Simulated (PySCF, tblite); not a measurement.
**C6H11BF2: geometry, infrared bands and NMR shifts**

Aim: predict the infrared bands and NMR shifts of C6H11BF2 (`CB[C@@H](C)C/C(F)=C\F`).

Programs: tblite 0.8.0 and PySCF 2.14.0, with density-fitted response routines of our own. Each step states its level of theory. These are calculated values for one molecule in the gas phase, unless marked as measured. Atoms count from 0, in the outputs and in this text.

## Step 1: The starting structure

20 atoms, charge 0, multiplicity 1; geometry from: force field or distance geometry start.

Bonds of the start (Å): C0–B1 1.58, B1–C2 1.59, C2–C3 1.49, C2–C4 1.50, C4–C5 1.48, C5–F6 1.38, C5–C7 1.34, C7–F8 1.36, C0–H9 1.12, C0–H10 1.10, C0–H11 1.12, B1–H12 1.18, C2–H13 1.13, C3–H14 1.10, C3–H15 1.12, C3–H16 1.11, C4–H17 1.10, C4–H18 1.13, C7–H19 1.10.

## Step 2: Geometry optimisation with GFN2-xTB

The job: settings as JSON, then the geometry in Å.

```
{"job": {"kind": "relax", "xc": "GFN2-xTB", "basis": "xTB"}, "charge": 0, "multiplicity": 1}
C     -2.697000     0.939000    -0.358800
B     -1.252900     0.450300    -0.776700
C     -0.380000    -0.288800     0.324100
C     -0.156800    -1.716300    -0.059000
C      0.869200     0.453500     0.714100
C      1.793400     0.677700    -0.414600
F      1.324700     1.414100    -1.481500
C      3.054400     0.230700    -0.457800
F      3.614100    -0.509700     0.540700
H     -3.097200     0.412300     0.542300
H     -2.716500     2.018000    -0.137600
H     -3.388300     0.670300    -1.200600
H     -1.102900     0.111400    -1.893100
H     -0.998500    -0.310800     1.267100
H     -0.123700    -1.881900    -1.142500
H      0.781500    -2.095400     0.416800
H     -0.971400    -2.334800     0.366800
H      1.324500    -0.130500     1.533200
H      0.505200     1.417400     1.171100
H      3.613000     0.484200    -1.366700
```

Command:

```sh
$ OMP_NUM_THREADS=1 python probes_run.py task.json out
```

One launch serves the whole session: the jobs run in the order shown.

**Question.** This job is followed by: GFN2-xTB harmonic vibrations, gas phase; GIAO PBE0/pcSseg-1 NMR shielding, non-relativistic, gas phase. What will the session give for the following? strongest single infrared mode (GFN2-xTB); zero-point energy (GFN2-xTB); ¹³C shifts against TMS (PBE0/pcSseg-1); ¹H shifts against TMS (PBE0/pcSseg-1, means over atoms taken as alike); ¹¹B shifts against BF3·OEt2 (PBE0/pcSseg-1); ¹⁹F shifts against CFCl3 (PBE0/pcSseg-1).

**Answer**, as computed:

```
                                                              quantity                                         value
                             strongest single infrared mode (GFN2-xTB)                         1117 cm⁻¹, 295 km/mol
                                          zero-point energy (GFN2-xTB)                                 98.9 kcal/mol
                                ¹³C shifts against TMS (PBE0/pcSseg-1)      164.6, 151.0, 34.4, 34.0, 19.8, 14.6 ppm
¹H shifts against TMS (PBE0/pcSseg-1, means over atoms taken as alike)  7.72, 7.55, 2.98, 2.90, 1.45, 1.34, 1.09 ppm
                           ¹¹B shifts against BF3·OEt2 (PBE0/pcSseg-1)                                      91.0 ppm
                              ¹⁹F shifts against CFCl3 (PBE0/pcSseg-1)                            -165.1, -185.6 ppm
```

What this shows: The optimisation took 185 steps and gained 0.762 eV; among the close pairs (by a distance rule), C2–C4 changed most, from 1.505 to 1.549 Å. All 54 modes are real, so the xTB geometry is a minimum. The strongest single mode, at 1117 cm⁻¹, is spread over many atoms; the largest shares are those of C7, F8. Unscaled tight-binding wavenumbers are off by several per cent, some by more. Its intensities can rank the bands wrongly. At PBE0/pcSseg-1: Shielding is most anisotropic at B1 (span 178 ppm, paramagnetic term -182 ppm).

Wall time with 20 atoms in the input: PBE0/pcSseg-1 NMR shielding in PySCF, 71 s, on one thread of Arm Neoverse N1. Time covers all that its run computed. The hosts were shared, so times are rough.
